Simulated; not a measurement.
# TlPb2Cl5: the cost of one run

Program: an electronic-structure code. Level of theory: DFT, PBE, plane-wave PAW, default files, scalar-relativistic, as far as a step names no other. These are calculated values, not measurements.

**1. The starting structure**

It takes space group P2_1/c (No. 14, monoclinic). Conventional cell: a = 8.960 Å, b = 7.964 Å, c = 12.587 Å, α = 90.00°, β = 90.13°, γ = 90.00°. Tl (site symmetry 1) has 8 Cl at 3.19 to 3.55 Å as nearest neighbours. Around Pb (site symmetry 1) lie 7 Cl at 2.90 to 3.19 Å. Pb (site symmetry 1) is surrounded by 7 Cl at 2.89 to 3.14 Å. Cl (site symmetry 1) has 3 Pb at 2.89 to 3.39 Å and 2 Tl at 3.36 to 3.55 Å as nearest neighbours. Cl (site symmetry 1) has 3 Pb at 2.94 to 3.19 Å and 2 Tl at 3.28 to 3.37 Å as nearest neighbours. Cl (site symmetry 1) is surrounded by 2 Pb at 2.89 Å and 2 Tl at 3.19 to 3.30 Å. Around Cl (site symmetry 1) lie 4 Pb at 2.92 to 3.13 Å. Cl (site symmetry 1) has 3 Pb at 2.94 to 3.14 Å and 2 Tl at 3.28 to 3.39 Å as nearest neighbours.

As a file:

```
Tl Pb Cl
1.0
     8.96042    0.00000    0.00000
     0.00000    7.96389    0.00000
    -0.02850    0.00000   12.58653
Tl Pb Cl
4 8 20
Direct
  0.48791 0.45292 0.33195
  0.51209 0.95292 0.16805
  0.51209 0.54708 0.66805
  0.48791 0.04708 0.83195
  0.99258 0.00778 0.82433
  0.00742 0.50778 0.67567
  0.00742 0.99222 0.17567
  0.99258 0.49222 0.32433
  0.74699 0.06593 0.50573
  0.25301 0.56593 0.99427
  0.25301 0.93407 0.49427
  0.74699 0.43407 0.00573
  0.22395 0.34461 0.81301
  0.77605 0.84461 0.68699
  0.77605 0.65539 0.18699
  0.22395 0.15539 0.31301
  0.77020 0.31281 0.77900
  0.22980 0.81281 0.72100
  0.22980 0.68719 0.22100
  0.77020 0.18719 0.27900
  0.45979 0.17470 0.58350
  0.54021 0.67470 0.91650
  0.54021 0.82530 0.41650
  0.45979 0.32530 0.08350
  0.04194 0.33547 0.09868
  0.95806 0.83547 0.40132
  0.95806 0.66453 0.90132
  0.04194 0.16453 0.59868
  0.78160 0.45801 0.50174
  0.21840 0.95801 0.99826
  0.21840 0.54199 0.49826
  0.78160 0.04199 0.00174
```

**2. First run, atoms as given**

input.yaml reads:

```yaml
crystal:
  lattice:
    - [8.9604190168, 0.0, 0.0]
    - [0.0, 7.96389345, 0.0]
    - [-0.0284994033, 0.0, 12.5865260621]
  atoms:
    - { symbol: Tl, position: [0.48791005, 0.45292345, 0.33194572] }
    - { symbol: Tl, position: [0.51208995, 0.95292345, 0.16805428] }
    - { symbol: Tl, position: [0.51208995, 0.54707655, 0.66805428] }
    - { symbol: Tl, position: [0.48791005, 0.04707655, 0.83194572] }
    - { symbol: Pb, position: [0.99258013, 0.00777596, 0.8243302] }
    - { symbol: Pb, position: [0.00741987, 0.50777596, 0.6756698] }
    - { symbol: Pb, position: [0.00741987, 0.99222404, 0.1756698] }
    - { symbol: Pb, position: [0.99258013, 0.49222404, 0.3243302] }
    - { symbol: Pb, position: [0.74698931, 0.06593183, 0.50572674] }
    - { symbol: Pb, position: [0.25301069, 0.56593183, 0.99427326] }
    - { symbol: Pb, position: [0.25301069, 0.93406817, 0.49427326] }
    - { symbol: Pb, position: [0.74698931, 0.43406817, 0.00572674] }
    - { symbol: Cl, position: [0.22394933, 0.34460936, 0.81300884] }
    - { symbol: Cl, position: [0.77605067, 0.84460936, 0.68699116] }
    - { symbol: Cl, position: [0.77605067, 0.65539064, 0.18699116] }
    - { symbol: Cl, position: [0.22394933, 0.15539064, 0.31300884] }
    - { symbol: Cl, position: [0.77020308, 0.3128079, 0.77899978] }
    - { symbol: Cl, position: [0.22979692, 0.8128079, 0.72100022] }
    - { symbol: Cl, position: [0.22979692, 0.6871921, 0.22100022] }
    - { symbol: Cl, position: [0.77020308, 0.1871921, 0.27899978] }
    - { symbol: Cl, position: [0.45978762, 0.17469725, 0.58349797] }
    - { symbol: Cl, position: [0.54021238, 0.67469725, 0.91650203] }
    - { symbol: Cl, position: [0.54021238, 0.82530275, 0.41650203] }
    - { symbol: Cl, position: [0.45978762, 0.32530275, 0.08349797] }
    - { symbol: Cl, position: [0.04193801, 0.33546547, 0.09868432] }
    - { symbol: Cl, position: [0.95806199, 0.83546547, 0.40131568] }
    - { symbol: Cl, position: [0.95806199, 0.66453453, 0.90131568] }
    - { symbol: Cl, position: [0.04193801, 0.16453453, 0.59868432] }
    - { symbol: Cl, position: [0.78159774, 0.45800723, 0.50174235] }
    - { symbol: Cl, position: [0.21840226, 0.95800723, 0.99825765] }
    - { symbol: Cl, position: [0.21840226, 0.54199277, 0.49825765] }
    - { symbol: Cl, position: [0.78159774, 0.04199277, 0.00174235] }
kpoints:
  mp_grid: { grid: [3, 4, 3] }
scf:
  occupations: { method: fermi_dirac, width: 0.02 }
hamiltonian:
  xc: pbe
  pseudopotentials: { kind: paw }
output:
  forces: true
  stress: true
  populations: true
  efg:
    quadrupole_moments_barn: { Cl: -0.08112 }
    contact_densities: true
```

Started as:

```sh
$ dft run input.yaml --threads 4 --pin off --max-ram 8192MiB --backend cpu --events-out ev --progress --plain --runs-dir out
```

Q: Estimate wall time and peak memory on 4 threads of an x86-64 CPU, shared host.

About 41 s, with a peak of 4.3 GiB.
